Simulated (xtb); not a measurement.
# CH5GaO2Si (SMILES [OH][Ga]1[CH2][SiH2][O]1) at GFN1-xTB

What is the energy change on altering one bond length of CH5GaO2Si at GFN1-xTB? 

The results are computed with xtb 6.7.1.

16 further runs of the same task are left out: 16 set aside as unsound or not needed.

**1. Starting point**

The species is CH5GaO2Si (10 atoms), meant as a singlet with charge 0. As SMILES, `[OH][Ga]1[CH2][SiH2][O]1`. Geometry: a GFN2-xTB relaxation, a rough one for these elements and not checked as a minimum. This is one conformer, not always the lowest.

Bond lengths: O1–Ga2 1.739 Å, Ga2–C3 2.055 Å, C3–Si4 1.953 Å, Ga2–O5 1.928 Å, Si4–O5 1.607 Å, O1–H6 0.958 Å, C3–H7 1.088 Å, C3–H8 1.087 Å, Si4–H9 1.460 Å, Si4–H10 1.460 Å. Some angles: O1–Ga2–C3 155.1°, O1–Ga2–O5 121.3°, C3–Ga2–O5 83.6°, Ga2–C3–Si4 83.1°, C3–Si4–O5 96.1°, Ga2–O5–Si4 97.2°, Ga2–O1–H6 125.3°, Ga2–C3–H7 113.6°, Ga2–C3–H8 113.8°, Si4–C3–H7 117.2°.

**2. Energy and forces at GFN1-xTB**

File coord:

```
$coord angs
    -2.7825200     0.1300000    -0.9145000  O
    -1.1384400    -0.0765600    -0.3864000  Ga
     0.5282300    -1.1567500     0.1411000  C
     1.2920200     0.6146500     0.4440300  Si
    -0.0211900     1.4403200     0.0248700  O
    -3.2237700     0.9718200    -1.0324200  H
     0.3793800    -1.7892000     1.0132600  H
     0.9446400    -1.7473600    -0.6714400  H
     2.4028900     0.8373800    -0.4768500  H
     1.6187600     0.7757100     1.8583500  H
$end
```

Launch:

```sh
$ xtb coord --gfn1 --grad -P 1 > out.txt 2> xtb.err
```

The log of the run:

```text
* xtb version 6.7.1
[...]
[WARNING] Please study the warnings concerning your input carefully
-1- prog_main_parseArguments: The use of '--gfn1' is discouraged, please use '--gfn 1' next time
########################################################################
[...]
          :  # basis functions                  42          :
[...]
          :  # electrons                        28          :
[...]
          :  Hamiltonian                  GFN1-xTB          :
[...]
          :  net charge                          0          :
          :  unpaired electrons                  0          :
[...]
   *** convergence criteria satisfied after 11 iterations ***
[...]
         ::                     SUMMARY                     ::
         :::::::::::::::::::::::::::::::::::::::::::::::::::::
         :: total energy             -17.472127400642 Eh    ::
         :: gradient norm              0.039359438394 Eh/a0 ::
         :: HOMO-LUMO gap              4.957972200163 eV    ::
         ::.................................................::
         :: SCC energy               -17.585574212856 Eh    ::
         :: -> electrostatic           0.097483097761 Eh    ::
         :: repulsion energy           0.116542990468 Eh    ::
         :: dispersion energy         -0.003096178254 Eh    ::
         :: halogen bond corr.         0.000000000000 Eh    ::
         :: add. restraining           0.000000000000 Eh    ::
         :: total charge               0.000000000000 e     ::
         :::::::::::::::::::::::::::::::::::::::::::::::::::::
[...]
        14        2.0000           -0.4127060             -11.2303 (HOMO)
        15                         -0.2305039              -6.2723 (LUMO)
[...]
     #   Z sym  total        # sym  WBO       # sym  WBO       # sym  WBO
 ---------------------------------------------------------------------------
     1   8 O    2.112 --     2 Ga   1.126     6 H    0.844
     2  31 Ga   3.080 --     1 O    1.126     3 C    0.918     5 O    0.669
                             4 Si   0.228
     3   6 C    3.932 --     8 H    0.928     7 H    0.928     4 Si   0.926
                             2 Ga   0.918
     4  14 Si   4.563 --     5 O    1.532     3 C    0.926     9 H    0.910
                            10 H    0.909     2 Ga   0.228
     5   8 O    2.351 --     4 Si   1.532     2 Ga   0.669
     6   1 H    0.875 --     1 O    0.844
     7   1 H    0.999 --     3 C    0.928
     8   1 H    0.999 --     3 C    0.928
     9   1 H    0.991 --     4 Si   0.910
    10   1 H    0.991 --     4 Si   0.909
[...]
          | TOTAL ENERGY              -17.472127400642 Eh   |
          | GRADIENT NORM               0.039359438394 Eh/α |
          | HOMO-LUMO GAP               4.957972200163 eV   |
           -------------------------------------------------
[...]
```

Standard error:

```text
normal termination of xtb
```

Run time: 0.038 s. Hardware: 1 thread of Intel Xeon Platinum 8375C at 2.90GHz (Ice Lake), shared host.

**3. The distorted shape at the same level**

File mol.xyz:

```xyz
10

O     -3.115640     0.602477    -0.264483
Ga    -1.471560     0.395917     0.263617
C      0.195110    -0.684273     0.791117
Si     0.958900     1.087127     1.094047
O     -0.354310     1.912797     0.674887
H     -3.556890     1.444297    -0.382403
H      0.046260    -1.316723     1.663277
H      0.944640    -1.747360    -0.671440
H      2.069770     1.309857     0.173167
H      1.285640     1.248187     2.508367
```

Launch:

```sh
$ xtb --uhf 0 --grad --gfn 1 -P 1 -- mol.xyz > mol.out 2> xtb.err
```

The log of the run:

```text
* xtb version 6.7.1
[...]
          :  # basis functions                  42          :
[...]
          :  # electrons                        28          :
[...]
          :  Hamiltonian                  GFN1-xTB          :
[...]
          :  net charge                          0          :
          :  unpaired electrons                  0          :
[...]
   *** convergence criteria satisfied after 11 iterations ***
[...]
         ::                     SUMMARY                     ::
         :::::::::::::::::::::::::::::::::::::::::::::::::::::
         :: total energy             -17.362977576846 Eh    ::
         :: gradient norm              0.083480781039 Eh/a0 ::
         :: HOMO-LUMO gap              3.095589353182 eV    ::
         ::.................................................::
         :: SCC energy               -17.459236608589 Eh    ::
         :: -> electrostatic           0.094631608163 Eh    ::
         :: repulsion energy           0.099641013943 Eh    ::
         :: dispersion energy         -0.003381982201 Eh    ::
         :: halogen bond corr.         0.000000000000 Eh    ::
         :: add. restraining           0.000000000000 Eh    ::
         :: total charge               0.000000000000 e     ::
         :::::::::::::::::::::::::::::::::::::::::::::::::::::
[...]
        14        2.0000           -0.4184735             -11.3872 (HOMO)
        15                         -0.3047126              -8.2917 (LUMO)
[...]
     #   Z sym  total        # sym  WBO       # sym  WBO       # sym  WBO
 ---------------------------------------------------------------------------
     1   8 O    2.113 --     2 Ga   1.129     6 H    0.844
     2  31 Ga   3.216 --     1 O    1.129     3 C    0.981     5 O    0.659
                             4 Si   0.225     8 H    0.130
     3   6 C    3.845 --     2 Ga   0.981     7 H    0.944     4 Si   0.925
                             8 H    0.776
     4  14 Si   4.586 --     5 O    1.535     3 C    0.925     9 H    0.912
                            10 H    0.906     2 Ga   0.225
     5   8 O    2.359 --     4 Si   1.535     2 Ga   0.659
     6   1 H    0.875 --     1 O    0.844
     7   1 H    1.009 --     3 C    0.944
     8   1 H    0.996 --     3 C    0.776     2 Ga   0.130
     9   1 H    0.992 --     4 Si   0.912
    10   1 H    0.991 --     4 Si   0.906
[...]
          | TOTAL ENERGY              -17.362977576846 Eh   |
          | GRADIENT NORM               0.083480781039 Eh/α |
          | HOMO-LUMO GAP               3.095589353182 eV   |
           -------------------------------------------------
[...]
```

Standard error:

```text
normal termination of xtb
```

It took 0.038 s on 1 thread of Intel Xeon Platinum 8375C at 2.90GHz (Ice Lake), shared host.

**4. Results**

Level: GFN1-xTB.

```
                                                         quantity         value
                                        first shape: total energy  -17.47213 Eh
                                       first shape: dipole moment        1.74 D
                                         first shape: HOMO energy     -11.23 eV
                                         first shape: LUMO energy      -6.27 eV
                                       first shape: HOMO–LUMO gap       4.96 eV
                                   first shape: dispersion energy  -8.13 kJ/mol
                            first shape: largest force on an atom    1.479 eV/Å
                                    distorted shape: total energy  -17.36298 Eh
                                   distorted shape: dipole moment        1.81 D
                                     distorted shape: HOMO energy     -11.39 eV
                                     distorted shape: LUMO energy      -8.29 eV
                                   distorted shape: HOMO–LUMO gap       3.10 eV
                               distorted shape: dispersion energy  -8.88 kJ/mol
                        distorted shape: largest force on an atom    3.283 eV/Å
energy change with the C3–H8 bond stretched from 1.087 to 1.957 Å      2.970 eV
```

With the C3–H8 bond stretched from 1.087 to 1.957 Å the energy rises by 2.97 eV (287 kJ/mol). The first shape isn't relaxed at this level, so the change isn't measured from a minimum. The largest force (first shape) is 1.48 eV/Å: the shape isn't a stationary point for this species at this level. Mulliken charges (first shape) run from -0.59 on O1 to +0.63 on Ga2.
